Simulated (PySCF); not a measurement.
# CH6GaN (SMILES [CH3][GaH][NH2]) at B2PLYP/def2-SVP

Aim: the vertical ionisation energy of CH6GaN at B2PLYP/def2-SVP, from 2 runs. The job is set up through a Python script.

The calculation is run with PySCF 2.14.0.

## (1) The structure to begin with

CH6GaN has 9 atoms, charge 0, and is taken as a singlet. SMILES: `[CH3][GaH][NH2]`. The coordinates come from a PBE0-D4/def2-TZVP relaxation.

Bond lengths: C1–Ga2 1.962 Å, Ga2–N3 1.819 Å, C1–H4 1.093 Å, C1–H5 1.093 Å, C1–H6 1.091 Å, Ga2–H7 1.566 Å, N3–H8 1.006 Å, N3–H9 1.006 Å. Some angles: C1–Ga2–N3 118.1°, C1–Ga2–H7 126.4°, N3–Ga2–H7 115.5°, Ga2–C1–H4 110.4°, Ga2–C1–H5 110.5°, Ga2–C1–H6 111.7°, Ga2–N3–H8 124.0°, Ga2–N3–H9 124.3°, H4–C1–H5 107.2°, H4–C1–H6 108.5°.

## (2) A single-point energy at B2PLYP/def2-SVP

Input file input.py:

```python
from pyscf import gto, dft, mp

molecule = gto.M(
    atom='''
C     -0.279100     0.944700    -1.124800
Ga     0.513400    -0.531900    -0.104400
N     -0.068200    -0.807600     1.596800
H     -0.756000     0.568300    -2.033100
H      0.493400     1.652200    -1.435600
H     -1.026300     1.483500    -0.540100
H      1.617900    -1.521300    -0.608700
H      0.276500    -1.536600     2.197700
H     -0.771600    -0.251300     2.052200
''',
    basis='def2-svp',
    spin=0,
    max_memory=1860,
    verbose=3,
)

myscf = dft.RKS(molecule, xc='0.53*HF + 0.47*B88, 0.73*LYP')
myscf.conv_tol = 1e-10
myscf.grids.level = 7
myscf.kernel()
if not myscf.converged:
    myscf = myscf.newton().run(myscf.mo_coeff, myscf.mo_occ)

pt = mp.MP2(myscf, frozen=11).run()
e_final = myscf.e_tot + 0.27 * pt.e_corr
print('PT2 part  %.8f' % (0.27 * pt.e_corr))
print(f'total energy: {e_final:.8f} hartree')
```

The run is started by

```sh
$ OMP_NUM_THREADS=1 python input.py
```

Output:

```text
converged SCF energy = -2020.35786200041
E(RMP2) = -2021.0217079399  E_corr = -0.66384593948565
E(SCS-RMP2) = -2021.00189000056  E_corr = -0.644028000141615
PT2 part  -0.17923840
total energy: -2020.53710040 hartree
```

Wall time 26 s (1 thread of Intel Xeon Platinum 8488C (Sapphire Rapids), shared host); peak memory 0.47 GiB.

## (3) The doublet cation, same level

Input file calc.py:

```python
from pyscf import gto, dft, mp

mol = gto.M(
    atom=[
    ('C', (-0.279100, 0.944700, -1.124800)),
    ('Ga', (0.513400, -0.531900, -0.104400)),
    ('N', (-0.068200, -0.807600, 1.596800)),
    ('H', (-0.756000, 0.568300, -2.033100)),
    ('H', (0.493400, 1.652200, -1.435600)),
    ('H', (-1.026300, 1.483500, -0.540100)),
    ('H', (1.617900, -1.521300, -0.608700)),
    ('H', (0.276500, -1.536600, 2.197700)),
    ('H', (-0.771600, -0.251300, 2.052200)),
],
    basis='def2-svp',
    verbose=3,
    max_memory=1860,
    spin=1,
    charge=1,
)

myscf = dft.UKS(mol)
myscf.xc = '0.53*HF + 0.47*B88, 0.73*LYP'
myscf.conv_tol = 1e-10
myscf.grids.level = 7
myscf.kernel()
if not myscf.converged:
    myscf = myscf.newton().run(myscf.mo_coeff, myscf.mo_occ)

pt = mp.MP2(myscf, frozen=11).run()
energy = myscf.e_tot + 0.27 * pt.e_corr
print('PT2 part  %.8f' % (0.27 * pt.e_corr))
print(f'total energy: {energy:.8f} hartree')
```

The run is started by

```sh
$ OMP_NUM_THREADS=1 python calc.py
```

Output:

```text
converged SCF energy = -2020.03198339381  <S^2> = 0.75460668  2S+1 = 2.0046014
E(UMP2) = -2020.63011723744  E_corr = -0.598133843624714
E(SCS-UMP2) = -2020.61471670792  E_corr = -0.582733314105067
PT2 part  -0.16149614
total energy: -2020.19347953 hartree
```

Wall time 51 s (1 thread of Intel Xeon Platinum 8488C (Sapphire Rapids), shared host); peak memory 0.5 GiB.

## (4) Outcome

Level: B2PLYP/def2-SVP, 11 core orbitals frozen.

| quantity | value |
| --- | --- |
| singlet CH6GaN: total energy | -2020.53710 Eh |
| singlet CH6GaN: dipole moment (SCF part) | 0.90 D |
| singlet CH6GaN: HOMO energy (SCF part's orbitals) | -8.25 eV |
| singlet CH6GaN: LUMO energy (SCF part's orbitals) | 0.92 eV |
| singlet CH6GaN: HOMO–LUMO gap (SCF part's orbitals) | 9.17 eV |
| doublet cation: total energy | -2020.19348 Eh |
| doublet cation: HOMO energy (SCF part's orbitals) (highest over α and β) | -14.19 eV |
| doublet cation: LUMO energy (SCF part's orbitals) (lowest over α and β) | -9.72 eV |
| doublet cation: ⟨S²⟩ | 0.755 |
| vertical ionisation energy (to the doublet cation) | 9.350 eV |

In words: Removing an electron at fixed nuclei costs 9.35 eV (216 kcal/mol). −ε(HOMO) before ionisation, 8.25 eV, is 1.10 eV below this ionisation energy.
